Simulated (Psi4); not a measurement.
# BLYP/def2-SVP run of CH5BClN (SMILES CNBCl)

Aim: the vertical ionisation energy of CH5BClN at BLYP/def2-SVP, from 2 runs. 

The results are computed with Psi4 1.11.

### Step 1. The molecule

CH5BClN has 9 atoms, charge 0, and is taken as a singlet. As SMILES, `CNBCl`. The shape is that of a PBE0-D4/def2-TZVP optimisation. This is one conformer, not always the lowest.

Bond lengths: C1–N2 1.445 Å, N2–B3 1.381 Å, B3–Cl4 1.771 Å, C1–H5 1.094 Å, C1–H6 1.094 Å, C1–H7 1.090 Å, N2–H8 1.009 Å, B3–H9 1.192 Å. Some angles: C1–N2–B3 126.0°, N2–B3–Cl4 119.6°, C1–N2–H8 115.0°, B3–N2–H8 119.0°, N2–C1–H5 111.4°, N2–C1–H6 111.4°, N2–C1–H7 109.2°, N2–B3–H9 121.5°, Cl4–B3–H9 118.9°, H5–C1–H6 108.3°.

### Step 2. The energy at BLYP/def2-SVP

ch5bcln.in

```
memory 1600 MB

molecule m {
  0 1
  C
  N 1 R2
  B 2 R3 1 A3
  Cl 3 R4 2 A4 1 D4
  H 1 R5 2 A5 3 D5
  H 1 R6 5 A6 2 D6
  H 1 R7 6 A7 5 D7
  H 2 R8 3 A8 4 D8
  H 3 R9 2 A9 8 D9

  R2 = 1.444526
  R3 = 1.380824
  A3 = 125.95094
  R4 = 1.770842
  A4 = 119.61229
  D4 = -179.99408
  R5 = 1.093861
  A5 = 111.42222
  D5 = 119.43293
  R6 = 1.093822
  A6 = 108.26673
  D6 = -122.86742
  R7 = 1.089633
  A7 = 108.22492
  D7 = 117.08408
  R8 = 1.008944
  A8 = 119.02868
  D8 = 0.00255
  R9 = 1.192127
  A9 = 121.47521
  D9 = -179.99975
  symmetry c1
}

set basis def2-SVP
set puream true
set e_convergence 1e-09
set d_convergence 1e-08
set scf_type pk
set dft_radial_points 99
set dft_spherical_points 590

energy_value, wavefunction = energy("blyp", return_wfn=True)
oeprop(wavefunction, "MULLIKEN_CHARGES", "LOWDIN_CHARGES", "DIPOLE", title="BLYP")
```

On the command line:

```console
$ psi4 ch5bcln.in ch5bcln.out -n 1
```

ch5bcln.out:

```text
[...]
  Running in c1 symmetry.
[...]
  Nuclear repulsion =  139.526745837514625
[...]
  Multiplicity = 1
[...]
  Nalpha       = 20
  Nbeta        = 20
[...]
    Number of basis functions: 85
[...]
   @RKS iter   1:  -580.24652238424073    3.79780e-02   1.08253e-02 ADIIS/DIIS
[...]
   @RKS iter  12:  -580.69165014694977   -5.68434e-12   3.89828e-09 DIIS
[...]
    Orbital Energies [Eh]
    ---------------------
    Doubly Occupied:
       1A   -100.677735     2A    -14.028702     3A     -9.961335
       4A     -9.145028     5A     -6.980932     6A     -6.975022
       7A     -6.973506     8A     -6.561448     9A     -0.813087
      10A     -0.725031    11A     -0.608946    12A     -0.484894
      13A     -0.427439    14A     -0.392712    15A     -0.373489
      16A     -0.339756    17A     -0.310467    18A     -0.283995
      19A     -0.243177    20A     -0.224216
[...]
  @RKS Final Energy:  -580.69165014694977
   => Energetics <=
    Nuclear Repulsion Energy =            139.5267458375146248
    One-Electron Energy =               -1074.1655464329928691
    Two-Electron Energy =                 400.4301451155455993
    DFT Exchange-Correlation Energy =     -46.4829946670172376
    Empirical Dispersion Energy =           0.0000000000000000
    VV10 Nonlocal Energy =                  0.0000000000000000
    Total Energy =                       -580.6916501469497689
[...]
 Multipole Moments:
 ------------------------------------------------------------------------------------
     Multipole            Electronic (a.u.)      Nuclear  (a.u.)        Total (a.u.)
 ------------------------------------------------------------------------------------
 L = 1.  Multiply by 2.5417464519 to convert [e a0] to [Debye]
 Dipole X            :         -0.0002454            0.0002667            0.0000213
 Dipole Y            :         -1.6831806            2.3400553            0.6568747
 Dipole Z            :          9.4810645          -10.3476554           -0.8665909
 Magnitude           :                                                    1.0874117
[...]
  Mulliken Charges: (a.u.)
   Center  Symbol    Alpha    Beta     Spin     Total
       1     C     2.92962  2.92962  0.00000  0.14077
       2     N     3.50881  3.50881  0.00000 -0.01763
       3     B     2.55696  2.55696  0.00000 -0.11392
       4    CL     8.54647  8.54647  0.00000 -0.09293
       5     H     0.49823  0.49823  0.00000  0.00353
       6     H     0.49824  0.49824  0.00000  0.00352
       7     H     0.49454  0.49454  0.00000  0.01092
       8     H     0.44729  0.44729  0.00000  0.10542
       9     H     0.51985  0.51985  0.00000 -0.03969
   Total alpha = 20.00000, Total beta = 20.00000, Total charge = -0.00000
[...]
```

Run time: 35 s. Hardware: 1 thread of Intel Xeon Platinum 8259CL at 2.50GHz (Skylake/Cascade Lake), shared host; peak memory 0.85 GiB.

### Step 3. The doublet cation: energy and forces at UBLYP/def2-SVP

job.dat

```
memory 1.6 GB

molecule {
  1 2
  C
  N 1 R2
  B 2 R3 1 A3
  Cl 3 R4 2 A4 1 D4
  H 1 R5 2 A5 3 D5
  H 1 R6 5 A6 2 D6
  H 1 R7 6 A7 5 D7
  H 2 R8 3 A8 4 D8
  H 3 R9 2 A9 8 D9

  R2 = 1.444526
  R3 = 1.380824
  A3 = 125.95094
  R4 = 1.770842
  A4 = 119.61229
  D4 = -179.99408
  R5 = 1.093861
  A5 = 111.42222
  D5 = 119.43293
  R6 = 1.093822
  A6 = 108.26673
  D6 = -122.86742
  R7 = 1.089633
  A7 = 108.22492
  D7 = 117.08408
  R8 = 1.008944
  A8 = 119.02868
  D8 = 0.00255
  R9 = 1.192127
  A9 = 121.47521
  D9 = -179.99975
  symmetry c1
  no_reorient
  no_com
}

set {
  basis                def2-SVP
  reference            uks
  puream               true
  e_convergence        1e-09
  d_convergence        1e-08
  scf_type             pk
  dft_radial_points    99
  dft_spherical_points 590
  maxiter              100
}

result, w = gradient('blyp', return_wfn=True)
oeprop(w, 'LOWDIN_CHARGES', 'MULLIKEN_CHARGES', 'MAYER_INDICES', title='BLYP')
```

On the command line:

```console
$ psi4 job.dat job.out -n 1
```

job.out:

```text
[...]
  Running in c1 symmetry.
[...]
  Nuclear repulsion =  139.526745837514625
[...]
  Multiplicity = 2
[...]
  Nalpha       = 20
  Nbeta        = 19
[...]
    Number of basis functions: 85
[...]
   @UKS iter   1:  -579.79957155937552    4.84929e-01   1.11713e-02 ADIIS/DIIS
[...]
   @UKS iter  16:  -580.34525774506892   -2.50111e-12   3.01906e-09 DIIS
[...]
   @S^2 Observed:                7.547052074E-01
[...]
    Orbital Energies [Eh]
    ---------------------
    Alpha Occupied:
       1A   -100.948091     2A    -14.337748     3A    -10.190534
       4A     -9.413337     5A     -7.249242     6A     -7.247657
       7A     -7.239298     8A     -6.813695     9A     -1.096376
      10A     -0.982882    11A     -0.856442    12A     -0.750680
      13A     -0.680503    14A     -0.644629    15A     -0.612282
      16A     -0.569137    17A     -0.545143    18A     -0.544334
      19A     -0.505796    20A     -0.482240
    Alpha Virtual:
      21A     -0.251630    22A     -0.173602    23A     -0.136286
      24A     -0.116483    25A     -0.099959    26A     -0.085213
[...]
  @UKS Final Energy:  -580.34525774506892
   => Energetics <=
    Nuclear Repulsion Energy =            139.5267458375146248
    One-Electron Energy =               -1063.9929129878448748
    Two-Electron Energy =                 390.2625626010091082
    DFT Exchange-Correlation Energy =     -46.1416531957478497
    Empirical Dispersion Energy =           0.0000000000000000
    VV10 Nonlocal Energy =                  0.0000000000000000
    Total Energy =                       -580.3452577450689205
[...]
 Multipole Moments:
 ------------------------------------------------------------------------------------
     Multipole            Electronic (a.u.)      Nuclear  (a.u.)        Total (a.u.)
 ------------------------------------------------------------------------------------
 L = 1.  Multiply by 2.5417464519 to convert [e a0] to [Debye]
 Dipole X            :         -0.0003564            0.0002667           -0.0000897
 Dipole Y            :         -1.3922261            2.3400553            0.9478292
 Dipole Z            :          8.5534289          -10.3476554           -1.7942265
 Magnitude           :                                                    2.0291941
[...]
  -Total Gradient:
     Atom            X                  Y                   Z
    ------   -----------------  -----------------  -----------------
       1       -0.000027566176     0.022716551135    -0.014898737189
       2        0.000003264550    -0.032639886106     0.041263405935
       3        0.000000879306     0.052471680620    -0.034690924670
       4       -0.000000791124    -0.004055365591     0.003231836146
       5        0.011015074832    -0.013846606512     0.004293451028
       6       -0.010994380444    -0.013875124884     0.004294680015
       7        0.000000786970     0.009506147866     0.003693975063
       8        0.000002664202    -0.022682663174    -0.008874214010
       9        0.000000072314     0.002414108223     0.001683549542
[...]
  Mulliken Charges: (a.u.)
   Center  Symbol    Alpha    Beta     Spin     Total
       1     C     2.95613  2.94607  0.01006  0.09780
       2     N     3.72137  3.15505  0.56632  0.12358
       3     B     2.49430  2.54160 -0.04730 -0.03590
       4    CL     8.56494  8.21749  0.34745  0.21757
       5     H     0.47271  0.40250  0.07021  0.12479
       6     H     0.47267  0.40260  0.07007  0.12473
       7     H     0.45260  0.45351 -0.00091  0.09389
       8     H     0.39978  0.41549 -0.01571  0.18473
       9     H     0.46550  0.46569 -0.00020  0.06881
   Total alpha = 20.00000, Total beta = 19.00000, Total charge =  1.00000
[...]
```

Wall time 77 s (1 thread of Intel Xeon Platinum 8259CL at 2.50GHz (Skylake/Cascade Lake), shared host); peak memory 0.85 GiB.

### Step 4. Summary of results

Level: BLYP/def2-SVP.

| quantity | value |
| --- | --- |
| singlet CH5BClN: total energy | -580.69165 Eh |
| singlet CH5BClN: dipole moment | 2.76 D |
| singlet CH5BClN: HOMO energy | -6.10 eV |
| singlet CH5BClN: LUMO energy | -0.15 eV |
| singlet CH5BClN: HOMO–LUMO gap | 5.95 eV |
| doublet cation: total energy | -580.34526 Eh |
| doublet cation: HOMO energy (highest over α and β) | -13.00 eV |
| doublet cation: LUMO energy (lowest over α and β) | -12.73 eV |
| doublet cation: ⟨S²⟩ | 0.755 |
| doublet cation: largest force on an atom | 3.235 eV/Å |
| vertical ionisation energy (to the doublet cation) | 9.426 eV |

**Reading.** Removing an electron at fixed nuclei costs 9.43 eV (217 kcal/mol). The negative HOMO energy of the first species, 6.10 eV, lies 3.32 eV below that difference. Mulliken charges (doublet cation) run from -0.04 on B3 to +0.22 on Cl4; they depend strongly on the basis.
